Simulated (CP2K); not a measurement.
# CH7BGe (SMILES C[BH][GeH3]): BLYP-D3(BJ)/DZVP-MOLOPT-SR-GTH (core potential)

What is the energy change on altering one bond length of CH7BGe at BLYP-D3(BJ)/DZVP-MOLOPT-SR-GTH (core potential)? 

The calculation is run with CP2K 2026.2.

1 further run of the same task is left out (set aside as unsound or not needed).

**1. The structure to begin with**

CH7BGe: 10 atoms, total charge 0, spin state singlet. SMILES: `C[BH][GeH3]`. The shape is that of a PBE0-D4/def2-TZVP optimisation.

Bond lengths: C1–B2 1.548 Å, B2–Ge3 2.066 Å, C1–H4 1.093 Å, C1–H5 1.106 Å, C1–H6 1.091 Å, B2–H7 1.200 Å, Ge3–H8 1.544 Å, Ge3–H9 1.542 Å, Ge3–H10 1.542 Å. Some angles: C1–B2–Ge3 123.5°, C1–B2–H7 119.3°, Ge3–B2–H7 117.1°, B2–C1–H4 114.7°, B2–C1–H5 102.9°, B2–C1–H6 116.2°, B2–Ge3–H8 109.4°, B2–Ge3–H9 113.8°, B2–Ge3–H10 112.1°, H4–C1–H5 105.3°.

**2. The energy at BLYP-D3(BJ)/DZVP-MOLOPT-SR-GTH (core potential)**

Contents of run.inp:

```
&GLOBAL
    PROJECT run
    RUN_TYPE ENERGY
    PRINT_LEVEL MEDIUM
&END GLOBAL

&FORCE_EVAL
    METHOD QS
    &DFT
        BASIS_SET_FILE_NAME BASIS_MOLOPT
        POTENTIAL_FILE_NAME GTH_POTENTIALS
        &QS
            METHOD GPW
            EPS_DEFAULT 1.0E-10
        &END QS
        &MGRID
            CUTOFF 400
            REL_CUTOFF 50
            NGRIDS 4
        &END MGRID
        &POISSON
            PERIODIC NONE
            POISSON_SOLVER MULTIPOLE
        &END POISSON
        &SCF
            SCF_GUESS ATOMIC
            EPS_SCF 1.0E-06
            MAX_SCF 100
            ADDED_MOS 10
            &DIAGONALIZATION
                ALGORITHM STANDARD
            &END DIAGONALIZATION
            &MIXING
                METHOD BROYDEN_MIXING
                ALPHA 0.3
                NBUFFER 8
            &END MIXING
        &END SCF
        &XC
            &XC_FUNCTIONAL BLYP
            &END XC_FUNCTIONAL
            &VDW_POTENTIAL
                POTENTIAL_TYPE PAIR_POTENTIAL
                &PAIR_POTENTIAL
                    TYPE DFTD3(BJ)
                    PARAMETER_FILE_NAME dftd3.dat
                    REFERENCE_FUNCTIONAL BLYP
                    R_CUTOFF 15
                &END PAIR_POTENTIAL
            &END VDW_POTENTIAL
        &END XC
        &PRINT
            &MOMENTS
                PERIODIC F
                REFERENCE COM
                MAX_MOMENT 1
            &END MOMENTS
            &MO ON
                ENERGIES T
                OCCUPATION_NUMBERS T
                NDIGITS 6
                &EACH
                    QS_SCF 0
                &END EACH
                ADD_LAST NUMERIC
            &END MO
            &HIRSHFELD OFF
            &END HIRSHFELD
        &END PRINT
    &END DFT
    &SUBSYS
        &CELL
            ABC 11.6 11.1 11
            PERIODIC NONE
        &END CELL
        &COORD
            SCALED T
            C    0.36765086   0.59757207   0.42861818
            B    0.47087500   0.51009459   0.41589091
            Ge   0.56787500   0.45049099   0.56146364
            H    0.30202155   0.58860811   0.35795455
            H    0.40765086   0.68669820   0.41317273
            H    0.32749569   0.60213964   0.51820909
            H    0.50017672   0.47777928   0.31650000
            H    0.55124569   0.31330180   0.57661818
            H    0.53493534   0.50956306   0.68350000
            H    0.69797845   0.47087838   0.54150909
        &END COORD
        &KIND C
            BASIS_SET DZVP-MOLOPT-SR-GTH-q4
            POTENTIAL GTH-BLYP-q4
        &END KIND
        &KIND B
            BASIS_SET DZVP-MOLOPT-SR-GTH-q3
            POTENTIAL GTH-BLYP-q3
        &END KIND
        &KIND Ge
            BASIS_SET DZVP-MOLOPT-SR-GTH-q4
            POTENTIAL GTH-BLYP-q4
        &END KIND
        &KIND H
            BASIS_SET DZVP-MOLOPT-SR-GTH-q1
            POTENTIAL GTH-BLYP-q1
        &END KIND
    &END SUBSYS
&END FORCE_EVAL
```

The run is started by

```sh
OMP_NUM_THREADS=1 cp2k.psmp run.inp > run.out
```

Log (excerpt; [...] marks lines left out):

```text
CP2K| version string:                                       CP2K version 2026.2
[...]
 GLOBAL| Method name                                                        CP2K
[...]
 GLOBAL| Run type                                                         ENERGY
[...]
 DFT| Spin restricted Kohn-Sham (RKS) calculation                            RKS
 DFT| Multiplicity                                                             1
[...]
 DFT| Charge                                                                   0
[...]
 FUNCTIONAL| BECKE88:
 FUNCTIONAL| LYP:
[...]
 QS| Method:                                                                 GPW
[...]
 QS| Density cutoff [a.u.]:                                                200.0
[...]
 QS| Relative density cutoff [a.u.]:                                        25.0
[...]
                             - Atoms:                                         10
[...]
                             - Spherical basis functions:                     74
[...]
 Number of electrons:                                                         18
[...]
     1 NoMix/Diag. 0.30E+00    1.1     1.14627695       -15.4101901953 -1.54E+01
[...]
    18 Broy./Diag. 0.30E+00    1.6     0.00000071       -16.4665652888 -4.48E-06
  *** SCF run converged in    18 steps ***
[...]
  Overlap energy of the core charge distribution:               0.00000456301397
  Self energy of the core charge distribution:                -37.56951816503027
  Core Hamiltonian energy:                                     11.72111554979464
  Hartree energy:                                              15.76518902137320
  Exchange-correlation energy:                                 -6.37050271092141
  Dispersion energy:                                           -0.01285354705662
  Total energy:                                               -16.46656528882648
[...]
                     Mulliken Population Analysis
 #  Atom  Element  Kind  Atomic population                           Net charge
       1     C        1          4.305676                             -0.305676
       2     B        2          2.970427                              0.029573
       3     Ge       3          4.136108                             -0.136108
       4     H        4          0.936525                              0.063475
       5     H        4          0.926964                              0.073036
       6     H        4          0.938750                              0.061250
       7     H        4          0.943344                              0.056656
       8     H        4          0.945612                              0.054388
       9     H        4          0.949753                              0.050247
      10     H        4          0.946841                              0.053159
 # Total charge                             18.000000                 -0.000000
[...]
  Dipole moment [Debye]
    X= -0.6613373E+00 Y=  0.6120976E+00 Z= -0.3791136E+00  Total=      0.9776286
 ENERGY| Total FORCE_EVAL ( QS ) energy [hartree]            -16.466565288826484
[...]
```

Wall time 29 s (1 thread of Arm Neoverse V2, shared host); peak memory 1.9 GiB.

**3. The distorted shape**

Contents of molecule.inp:

```
&GLOBAL
  PROJECT_NAME molecule
  RUN_TYPE ENERGY
  PRINT_LEVEL MEDIUM
&END GLOBAL

&FORCE_EVAL
  METHOD QUICKSTEP
  &DFT
    BASIS_SET_FILE_NAME BASIS_MOLOPT
    POTENTIAL_FILE_NAME GTH_POTENTIALS
    &QS
      METHOD GPW
      EPS_DEFAULT 1.0E-10
    &END QS
    &MGRID
      CUTOFF 400
      REL_CUTOFF 50
      NGRIDS 4
    &END MGRID
    &POISSON
      PERIODIC NONE
      POISSON_SOLVER MULTIPOLE
    &END POISSON
    &SCF
      SCF_GUESS ATOMIC
      EPS_SCF 1.0E-06
      MAX_SCF 50
      &OT
        MINIMIZER DIIS
        PRECONDITIONER FULL_SINGLE_INVERSE
      &END OT
      &OUTER_SCF
        EPS_SCF 1.0E-06
        MAX_SCF 5
      &END OUTER_SCF
    &END SCF
    &XC
      &XC_FUNCTIONAL BLYP
      &END XC_FUNCTIONAL
      &VDW_POTENTIAL
        POTENTIAL_TYPE PAIR_POTENTIAL
        &PAIR_POTENTIAL
          TYPE DFTD3(BJ)
          PARAMETER_FILE_NAME dftd3.dat
          REFERENCE_FUNCTIONAL BLYP
          R_CUTOFF 15
        &END PAIR_POTENTIAL
      &END VDW_POTENTIAL
    &END XC
    &PRINT
      &MOMENTS
        PERIODIC F
        REFERENCE COM
        MAX_MOMENT 1
      &END MOMENTS
      &MO_CUBES
        NLUMO 1
        NHOMO -1
        WRITE_CUBE F
      &END MO_CUBES
      &HIRSHFELD OFF
      &END HIRSHFELD
    &END PRINT
  &END DFT
  &SUBSYS
    &CELL
      ABC 12 11.1 11
      PERIODIC NONE
    &END CELL
    &COORD
      C     -0.830671     0.897747    -0.191072
      B      0.366729    -0.073253    -0.331072
      Ge     1.491929    -0.734853     1.270228
      H     -1.972600     0.748500    -1.357000
      H     -0.366671     1.887047    -0.360972
      H     -1.296471     0.948447     0.794428
      H      0.706629    -0.431953    -1.424372
      H      1.299029    -2.257653     1.436928
      H      1.109829    -0.079153     2.612628
      H      3.001129    -0.508553     1.050728
    &END COORD
    &TOPOLOGY
      &CENTER_COORDINATES
      &END CENTER_COORDINATES
    &END TOPOLOGY
    &KIND C
      BASIS_SET DZVP-MOLOPT-SR-GTH-q4
      POTENTIAL GTH-BLYP-q4
    &END KIND
    &KIND B
      BASIS_SET DZVP-MOLOPT-SR-GTH-q3
      POTENTIAL GTH-BLYP-q3
    &END KIND
    &KIND Ge
      BASIS_SET DZVP-MOLOPT-SR-GTH-q4
      POTENTIAL GTH-BLYP-q4
    &END KIND
    &KIND H
      BASIS_SET DZVP-MOLOPT-SR-GTH-q1
      POTENTIAL GTH-BLYP-q1
    &END KIND
  &END SUBSYS
&END FORCE_EVAL
```

The run is started by

```sh
OMP_NUM_THREADS=1 cp2k.psmp -i molecule.inp > molecule.out 2>&1
```

Log (excerpt; [...] marks lines left out):

```text
CP2K| version string:                                       CP2K version 2026.2
[...]
 GLOBAL| Method name                                                        CP2K
[...]
 GLOBAL| Run type                                                         ENERGY
[...]
 DFT| Spin restricted Kohn-Sham (RKS) calculation                            RKS
 DFT| Multiplicity                                                             1
[...]
 DFT| Charge                                                                   0
[...]
 FUNCTIONAL| BECKE88:
 FUNCTIONAL| LYP:
[...]
 QS| Method:                                                                 GPW
[...]
 QS| Density cutoff [a.u.]:                                                200.0
[...]
 QS| Relative density cutoff [a.u.]:                                        25.0
[...]
                             - Atoms:                                         10
[...]
                             - Spherical basis functions:                     74
[...]
 Number of electrons:                                                         18
[...]
     1 OT DIIS     0.80E-01    1.3     0.17890565       -14.0154911705 -1.40E+01
[...]
    34 OT DIIS     0.80E-01    1.3     0.00000096       -16.3936698425 -2.23E-10
  *** SCF run converged in    34 steps ***
[...]
  Overlap energy of the core charge distribution:               0.00000427814531
  Self energy of the core charge distribution:                -37.56951816503027
  Core Hamiltonian energy:                                     11.45859808562312
  Hartree energy:                                              15.99214138923418
  Exchange-correlation energy:                                 -6.26096744514969
  Dispersion energy:                                           -0.01392798536472
  Total energy:                                               -16.39366984254207
[...]
  Dipole moment [Debye]
    X= -0.5560384E+00 Y=  0.5525788E+00 Z= -0.3084489E+00  Total=      0.8424149
[...]
 HOMO - LUMO gap [eV] :    3.900384
 ENERGY| Total FORCE_EVAL ( QS ) energy [hartree]            -16.393669842542071
[...]
```

Wall time 47 s (1 thread of Arm Neoverse V2, shared host); peak memory 1.1 GiB.

**4. Summary of results**

At BLYP-D3(BJ)/DZVP-MOLOPT-SR-GTH (core potential):

```
                                                         quantity          value
                                        first shape: total energy   -16.46657 Eh
                                       first shape: dipole moment         0.98 D
                                         first shape: HOMO energy       -6.30 eV
                                         first shape: LUMO energy       -2.15 eV
                                       first shape: HOMO–LUMO gap        4.15 eV
                                   first shape: dispersion energy  -33.75 kJ/mol
                                    distorted shape: total energy   -16.39367 Eh
                                   distorted shape: dipole moment         0.84 D
                                     distorted shape: HOMO energy       -6.14 eV
                                     distorted shape: LUMO energy       -2.24 eV
                                   distorted shape: HOMO–LUMO gap        3.90 eV
                               distorted shape: dispersion energy  -36.57 kJ/mol
energy change with the C1–H4 bond stretched from 1.093 to 1.639 Å       1.984 eV
```

One bond (distorted shape) is far stretched, which a spin-restricted single reference describes badly; a broken-symmetry solution may lie lower. With the C1–H4 bond stretched from 1.093 to 1.639 Å the energy rises by 1.98 eV (46 kcal/mol). The first shape isn't relaxed at this level, so the change isn't measured from a minimum. A restricted reference can't describe the breaking bond well at this length.
